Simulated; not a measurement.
# Monolayer IrSO (1H type, a generated structure): simulated STM, part 2 of 3

Aim: relax monolayer IrSO (1H type, a generated structure), then simulate its STM images at several biases.

DFT PBE+D3(BJ), scalar-relativistic, plane waves, PAW. Earlier steps stand in the parts before.

### 4 Relaxing the atoms

Contents of input.yaml:

```yaml
crystal:
  lattice:
    - [3.2109091628, 0.0, 0.0]
    - [-1.6054545814, 2.7807289042, 0.0]
    - [0.0, 0.0, 19.5653630368]
  atoms:
    - { symbol: Ir, position: [0.0, 0.0, 0.5010357339], spin: 0.43 }
    - { symbol: O, position: [0.3333333333, 0.6666666667, 0.5655587896], spin: 0.56 }
    - { symbol: S, position: [0.3333333333, 0.6666666667, 0.4344412104] }
basis:
  ecutwfc: 420.0
  fft_grid_basis: typed
kpoints:
  mp_grid: { grid: [9, 9, 1] }
hamiltonian:
  xc: pbe
  dispersion: d3bj
  pseudopotentials: { kind: paw }
scf:
  occupations: { method: gaussian, width: 0.05 }
output:
  forces: true
  eigenvalues: true
  populations: true
efield:
  axis: 3
  dipole_correction: true
  ramp_width: 0.04
magnetization:
  spin_polarized: true
relax:
  adjacent_minimum: "off"
  f_tol: 0.04
  max_steps: 40
```

The run is started by

```console
> dft run input.yaml --threads 1 --pin off --max-ram 2211MiB --backend cpu --events-out ev --progress --plain --runs-dir out
```

Standard output:

```text
Warning: RAYON_NUM_THREADS=1 ignored (pool sized by the plan → 1); use --threads N
Engine: dft, aarch64-unknown-linux-gnu
Pseudopotentials: kind: paw
Pseudopotential: Ir, paw, valence charge 17, recommended cutoff 420 eV (normal), Ir.paw
Pseudopotential: O, paw, valence charge 6, recommended cutoff 420 eV (normal), O.paw
Pseudopotential: S, paw, valence charge 6, recommended cutoff 420 eV (normal), S.paw
Functional definition: PBE
  parameter kappa = 0.804
  parameter beta = 0.06672455060314922
  exchange = pbe_x(kappa = kappa, mu = beta*pi^2/3)
  correlation = pbe_c(beta = beta)
Crystal: 3 atoms, lattice volume = 174.693 Å³
Basis set: ecut = 420 eV, 3449 PW (Γ), exchange–correlation on 48×48×270 points (8 copies of the dense FFT grid, shifted against one another)
Bands: 19, of which v1, the nominal top of the filled ones, is band 15 counted from 1 (14 counted from 0)
Symmetry: 6 space group operations
k-points: 12 of 81 (time reversal used)
Non-local potential: Ir, projectors of the file, l = 0: 3, l = 1: 2, l = 2: 2, l = 3: 1
Non-local potential: O, projectors of the file, l = 0: 2, l = 1: 2, l = 2: 1
Non-local potential: S, projectors of the file, l = 0: 2, l = 1: 2, l = 2: 2
PAW form: soft (Blöchl's): semilocal exchange-correlation on the pseudo side does not see the compensation charge
PAW one-centre angular grid: Ir, 590 points (default); XC on 64 Gauss nodes
PAW one-centre angular grid: O, 110 points (default); XC on 64 Gauss nodes
PAW one-centre angular grid: S, 110 points (default); XC on 64 Gauss nodes
Initial density: superposition of atomic densities (neutral atoms: chi_scale 0, normalization atom)
Starting moments: Σ|m| = 0.99 μB on 2 of 3 sites
Initial wavefunctions: pseudopotential atomic-orbital guess
Functional: x = pbe(κ = 0.804, μ = 0.2195149727645171), c = pbe(β = 0.06672455060314922)
SCF iter   1: F=—  HF=-13401.060904 eV  |F-HF|=—  |Δ(HF+E_count)|=         —  Δρ=1.87e-2 (↑1.87e-2 ↓1.86e-2)  dr2=2.09e0  dr2_m=3.59e-2  M=0.892 μB ∫|m|=0.924 μB  β_m=1.00  ethr=3.10e-3  p=0.000 e·Å  D=2.92e-7 V/Å  ΔV_dip=-0.00 eV  dr2_dipole=8.72e-2  V_vac-E_F(+/−)=5.30/5.30 eV  ⟨swp⟩=8.9  Hψ=2849  notcnv=0
Mixer restart at iter 1: flushing history
efield: sawtooth ramp at fractional position 0.9800 (placed from the atoms, in the widest stretch of the axis that holds none; the zero of the levels goes with the place), width 0.0400; the density the first Hamiltonian is built on has a dipole p = 0.000 e·Å; the dipole correction subtracts the counter field D = 2.92e-7 V/Å, which shifts the + side's vacuum level by -0.00 eV against the − side's; the planar-averaged density in the ramp window peaks in size at 2.3e-6 e/Å³
preconditioner: auto → LDOS  [metal: Δε(μ)=0.031 eV  Ē_g=9.984 eV  σ=0.050 eV  W_gap=0.32  n_scr=12 (ndim 8)  ℏωp=12.9 eV  f_vac=0.705  D(μ)=3.34/eV (n_scr^D=10)]
spin=Collinear: LDOS preconditioning applied to the charge; magnetization (m = ρ↑ − ρ↓) channel mixes plain (no charge-response kernel on spin).
SCF iter   2: F=—  HF=-13401.763818 eV  |F-HF|=—  |Δ(HF+E_count)|=   7.03e-1  Δρ=1.17e-2 (↑1.17e-2 ↓1.10e-2)  dr2=9.17e-1  dr2_m=3.62e-3  M=0.952 μB ∫|m|=1.010 μB  β_m=0.92  ethr=3.10e-3  p=-0.026 e·Å  D=-2.74e-2 V/Å  ΔV_dip=0.54 eV  dr2_dipole=6.26e-2  V_vac-E_F(+/−)=5.40/4.86 eV  ⟨swp⟩=2.3  Hψ=936  notcnv=0  defer=2  κ⁻¹=1.0e0(r=1)
preconditioner: auto → none  [insulator: Δε(μ)=0.062 eV  Ē_g=9.824 eV  σ=0.050 eV  W_gap=0.55  n_scr=12 (ndim 8)  ℏωp=12.9 eV  f_vac=0.708  D(μ)=1.96/eV (n_scr^D=8)  ε∞_Penn≈2.7]
density mixer auto → broyden: gapped, with few screened modes (density of states about μ 1.47 of a free-electron gas's, 12 screened modes)
SCF iter   3: F=—  HF=-13402.312047 eV  |F-HF|=—  |Δ(HF+E_count)|=   5.48e-1  Δρ=6.40e-3 (↑5.41e-3 ↓6.40e-3)  dr2=1.91e-1  dr2_m=5.94e-3  M=1.000 μB ∫|m|=1.099 μB  β_m=1.00  ethr=3.10e-3  p=-0.140 e·Å  D=-1.45e-1 V/Å  ΔV_dip=2.84 eV  dr2_dipole=1.70e-2  V_vac-E_F(+/−)=6.85/4.01 eV  ⟨swp⟩=3.3  Hψ=889  notcnv=0  defer=2  κ⁻¹=8.3e-2(r=2)
SCF iter   4: F=—  HF=-13402.253466 eV  |F-HF|=—  |Δ(HF+E_count)|=         —  Δρ=3.57e-3 (↑3.37e-3 ↓3.57e-3)  dr2=7.61e-2  dr2_m=5.61e-4  M=1.000 μB ∫|m|=1.107 μB  β_m=1.00  ethr=6.59e-4  p=-0.101 e·Å  D=-1.04e-1 V/Å  ΔV_dip=2.04 eV  dr2_dipole=1.18e-2  V_vac-E_F(+/−)=6.54/4.50 eV  ⟨swp⟩=3.0  Hψ=860  notcnv=0  defer=4  κ⁻¹=8.3e-2(r=2)
SCF iter   5: F=—  HF=-13402.287387 eV  |F-HF|=—  |Δ(HF+E_count)|=   3.39e-2  Δρ=2.12e-3 (↑1.96e-3 ↓2.12e-3)  dr2=1.30e-2  dr2_m=1.99e-4  M=1.000 μB ∫|m|=1.115 μB  β_m=1.00  ethr=2.62e-4  p=-0.133 e·Å  D=-1.38e-1 V/Å  ΔV_dip=2.70 eV  dr2_dipole=3.80e-4  V_vac-E_F(+/−)=6.94/4.24 eV  ⟨swp⟩=2.9  Hψ=696  notcnv=0  defer=4  κ⁻¹=1.5e-2(r=3)
SCF iter   6: F=—  HF=-13402.293317 eV  |F-HF|=—  |Δ(HF+E_count)|=   5.93e-3  Δρ=1.37e-3 (↑1.29e-3 ↓1.37e-3)  dr2=7.44e-3  dr2_m=1.69e-5  M=1.000 μB ∫|m|=1.116 μB  β_m=1.00  ethr=4.47e-5  p=-0.128 e·Å  D=-1.33e-1 V/Å  ΔV_dip=2.60 eV  dr2_dipole=7.05e-4  V_vac-E_F(+/−)=6.92/4.32 eV  ⟨swp⟩=2.2  Hψ=717  notcnv=0  defer=4  κ⁻¹=1.8e-3(r=4)
SCF iter   7: F=—  HF=-13402.302054 eV  |F-HF|=—  |Δ(HF+E_count)|=   8.74e-3  Δρ=2.67e-4 (↑2.46e-4 ↓2.67e-4)  dr2=1.72e-4  dr2_m=2.87e-5  M=1.000 μB ∫|m|=1.116 μB  β_m=1.00  ethr=2.57e-5  p=-0.139 e·Å  D=-1.44e-1 V/Å  ΔV_dip=2.83 eV  dr2_dipole=1.35e-7  V_vac-E_F(+/−)=7.10/4.27 eV  ⟨swp⟩=2.5  Hψ=774  notcnv=0  defer=4  κ⁻¹=4.8e-5(r=5)
SCF iter   8: F=—  HF=-13402.302314 eV  |F-HF|=—  |Δ(HF+E_count)|=   2.60e-4  Δρ=9.96e-5 (↑9.96e-5 ↓9.41e-5)  dr2=2.49e-5  dr2_m=5.36e-7  M=1.000 μB ∫|m|=1.113 μB  β_m=1.00  ethr=5.93e-7  p=-0.140 e·Å  D=-1.45e-1 V/Å  ΔV_dip=2.83 eV  dr2_dipole=9.51e-9  V_vac-E_F(+/−)=7.11/4.28 eV  ⟨swp⟩=2.5  Hψ=974  notcnv=0  defer=3  κ⁻¹=7.5e-6(r=6)
SCF iter   9: F=-13402.302364 eV  HF=-13402.302354 eV  |F-HF|=1.07e-5  |Δ(HF+E_count)|=   3.96e-5  Δρ=5.58e-5 (↑5.40e-5 ↓5.58e-5)  dr2=1.03e-5  dr2_m=4.96e-8  M=1.000 μB ∫|m|=1.113 μB  ethr=8.58e-8  p=-0.140 e·Å  D=-1.45e-1 V/Å  ΔV_dip=2.83 eV  dr2_dipole=7.90e-7  V_vac-E_F(+/−)=7.11/4.28 eV  ⟨swp⟩=8.4  Hψ=2426  notcnv=0
SCF 1 converged in 9 iterations: F = -13402.302364 eV  dr2 = 1.03e-5
relax step   1: F+E_penalty+E_count = -13402.30236418 eV  Δ(F+E_penalty+E_count) = +0.000e0 eV  max|allowed force component| = 5.427e-3 eV/Å  Δτ_max = 0.0000 Å  (9 SCF iters, dr2 threshold 4.00e-5 eV, accepted)
Initial density: handed on by an earlier stage of this run
Starting moments: Σ|m| = 0.99 μB on 2 of 3 sites; this step starts from the density that it was given
Initial wavefunctions: those handed on with the density
iter 1 solved again at ethr=1.84e-8 eV; its pass at ethr=3.10e-3 eV (dr2=5.35e-6 eV) is discarded
SCF iter   1: F=—  HF=-13402.302353 eV  |F-HF|=—  |Δ(HF+E_count)|=         —  Δρ=4.97e-5 (↑4.97e-5 ↓4.94e-5)  dr2=5.35e-6  dr2_m=1.00e-8  M=1.000 μB ∫|m|=1.113 μB  β_m=1.00  ethr=1.84e-8  p=-0.140 e·Å  D=-1.45e-1 V/Å  ΔV_dip=2.83 eV  dr2_dipole=2.49e-8  V_vac-E_F(+/−)=7.11/4.28 eV  ⟨swp⟩=1.0  Hψ=1488  notcnv=0
efield: sawtooth ramp at fractional position 0.9800 (handed on by an earlier solve), width 0.0400; the density the first Hamiltonian is built on has a dipole p = -0.140 e·Å; the dipole correction subtracts the counter field D = -1.45e-1 V/Å, which shifts the + side's vacuum level by +2.83 eV against the − side's; the planar-averaged density in the ramp window peaks in size at 3.5e-6 e/Å³
preconditioner: auto → LDOS  [metal: Δε(μ)=0.045 eV  Ē_g=9.581 eV  σ=0.050 eV  W_gap=0.47  n_scr=10 (ndim 8)  ℏωp=12.9 eV  f_vac=0.712  D(μ)=2.70/eV (n_scr^D=10)]
spin=Collinear: LDOS preconditioning applied to the charge; magnetization (m = ρ↑ − ρ↓) channel mixes plain (no charge-response kernel on spin).
SCF iter   2: F=—  HF=-13402.302360 eV  |F-HF|=—  |Δ(HF+E_count)|=   6.88e-6  Δρ=3.53e-5 (↑3.49e-5 ↓3.53e-5)  dr2=2.74e-6  dr2_m=9.59e-10  M=1.000 μB ∫|m|=1.113 μB  β_m=0.65  ethr=1.84e-8  p=-0.140 e·Å  D=-1.45e-1 V/Å  ΔV_dip=2.83 eV  dr2_dipole=2.90e-8  V_vac-E_F(+/−)=7.11/4.28 eV  ⟨swp⟩=1.0  Hψ=456  notcnv=0
density mixer auto → msr1: a metal under ldos (density of states about μ 1.35 of a free-electron gas's, 12 screened modes)
SCF iter   3: F=—  HF=-13402.302370 eV  |F-HF|=—  |Δ(HF+E_count)|=   9.76e-6  Δρ=3.35e-6 (↑2.98e-6 ↓3.35e-6)  dr2=5.26e-8  dr2_m=8.83e-9  M=1.000 μB ∫|m|=1.113 μB  β_m=0.76  ethr=9.45e-9  p=-0.139 e·Å  D=-1.44e-1 V/Å  ΔV_dip=2.83 eV  dr2_dipole=5.64e-9  V_vac-E_F(+/−)=7.11/4.29 eV  ⟨swp⟩=2.0  Hψ=686  notcnv=0
SCF iter   4: F=-13402.302370 eV  HF=-13402.302370 eV  |F-HF|=1.18e-8  |Δ(HF+E_count)|=   8.97e-8  Δρ=1.20e-6 (↑8.52e-7 ↓1.20e-6)  dr2=7.32e-9  dr2_m=7.87e-10  M=1.000 μB ∫|m|=1.113 μB  ethr=1.82e-10  p=-0.139 e·Å  D=-1.44e-1 V/Å  ΔV_dip=2.83 eV  dr2_dipole=1.16e-9  V_vac-E_F(+/−)=7.11/4.29 eV  ⟨swp⟩=4.8  Hψ=2141  notcnv=0
SCF 2 converged in 4 iterations: F = -13402.302370 eV  dr2 = 7.32e-9
relax step   2: F+E_penalty+E_count = -13402.30236971 eV  Δ(F+E_penalty+E_count) = -5.529e-6 eV  max|allowed force component| = 5.817e-3 eV/Å  Δτ_max = 0.0000 Å  (4 SCF iters, accepted)
SCF converged after 4 iterations
Magnetization: 1.0000 μB (15.0000 up, 14.0000 down)
Absolute magnetization: 1.1132 μB (∫|ρ↑−ρ↓|, with the PAW one-centre terms)
Spin contamination: 0.0153 ħ² per cell (⟨S²⟩ above its minimum at these occupations)
Per-site moments (μB) at R_I (Å): [(0.3896193576001196, 0.9251725412481554), (0.5105863541002341, 0.9251725412481554), (-0.020369574289375924, 0.9346847901397256)]
Free energy (F): -13402.302370 eV
Harris-Foulkes:  -13402.302370 eV  (|F-HF|=1.18e-8)
Internal energy: -13402.298989 eV  (E = F + TS)
E sigma→0 (E₀):  -13402.300679 eV
Entropy (-TS):   -0.003381 eV (-1.127 meV/atom)
Fermi energy:    -1.200387 eV
Dipole field:    D = -0.144419 V/Å  (p = -0.139424 e·Å, saw-weighted, corrected)
Work function:   Φ+ = 7.1111 eV   Φ− = 4.2856 eV
Levels:          The Fermi level and band energies are counted from a zero that moves with the ramp; work functions are not
--- Per-component energies (eV) ---
  E_band       = -655.931853
  E_kinetic    = 901.356257
  E_local      = -21236.312043  (includes V_loc(G=0)·N_el)
  E_nonlocal   = 150.550040
  E_hartree    = 10139.291579
  E_xc         = -436.440456
  E_vxc        = -478.382548  (∫ρ·V_xc dr)
  E_paw        = -9981.086460  (= ΣΔE_a)
  E_vpaw       = -271.796020  (= ΣTr[D̂ρ^β])
  E_aug_tail   = 0.002386  (compensation charges beyond the density's cutoff)
  E_efield     = 0.010068  (sawtooth field / dipole correction)
  E_vefield    = 0.069888  (∫n·V_field dr)
  E_ewald      = 7060.943756
  E_disp       = -0.614115  (pairwise vdW)
  E_smearing   = -0.003381  (= −TS)
  E_closure    = 0.000000  (closes the sum)
  Σ components = -13402.302370   (vs F -13402.302370, Δ=0.00e0)
--- Forces (eV/Å), atoms counted from 1 ---
  atom   1  Ir     0.00000000    -0.00000000    -0.00135396
  atom   2  O      0.00000000     0.00000000    -0.00444565
  atom   3  S      0.00000000     0.00000000     0.00582577
  max |Σ_I F_I| component: 2.62e-5 eV/Å
--- Band table (eV; the first three rows and the last of 24) ---
  k-point 0 ↑: bands = ["-94.3918", "-51.3869", "-51.2563", "-51.2563", "-19.9657", "-16.7355", "-8.6914", "-7.1903", "-7.1903", "-5.8211", "-5.8211", "-3.6495", "-2.8976", "-1.7834", "-1.7834", "0.3383", "0.3383", "1.4849", "2.8520"]
  k-point 1 ↑: bands = ["-94.3913", "-51.3850", "-51.2689", "-51.2594", "-19.8995", "-16.6430", "-8.5233", "-7.4432", "-7.0429", "-5.9715", "-5.9700", "-3.5449", "-3.1842", "-1.8126", "-1.6999", "-0.0347", "0.3066", "2.0842", "3.1257"]
  k-point 2 ↑: bands = ["-94.3902", "-51.3803", "-51.3008", "-51.2672", "-19.7406", "-16.3769", "-8.3925", "-7.6762", "-6.8030", "-6.2649", "-6.1093", "-3.8836", "-3.5183", "-1.7188", "-1.6849", "-0.5213", "0.3525", "3.2534", "4.0017"]
  k-point 11 ↓: bands = ["-94.1349", "-51.1363", "-50.9872", "-50.9747", "-18.5582", "-15.4897", "-8.6854", "-7.8965", "-6.5066", "-6.0113", "-4.5255", "-4.2590", "-3.9037", "-3.2094", "-0.5818", "0.6184", "0.6844", "4.8883", "5.2327"]
--- Relaxed structure (2 steps of the walk, 2 accepted, 0 SCFs on fresh bases) ---
  F+E_penalty+E_count = -13402.30236971 eV   max|allowed force component| = 5.817e-3 eV/Å
  atoms:
    - { symbol: Ir, position: [0.0, -3.700743415524894e-17, 0.5010357339] }
    - { symbol: O, position: [0.3333333333333333, 0.6666666666666666, 0.5655587896] }
    - { symbol: S, position: [0.3333333333333333, 0.6666666666666666, 0.4344412104] }
--- Löwdin populations: 3 sites ---
  site symbol       q [e]    m [muB]
     0     Ir     16.1337     0.4491
     1      O      6.6382     0.5883
     2      S      5.9588    -0.0514
  spilling = 0.009286 (of n_electrons = 29.000000)
```

It took 20 s on 1 thread of Arm Neoverse V1, shared host; peak memory 0.42 GiB.

Relaxation path:

| step | energy from step 1 (eV/cell) | largest force component (eV/Å) |
| --- | --- | --- |
| 1 | 0.0000 | 0.0054 |
| 2 | 0.0000 | 0.0058 |

Step 1 is the start.

This gives work function 7.11 eV (top face), 4.29 eV (bottom face); dipole along +c -0.139 e·Å per cell.

(Continued in part 3 of 3.)
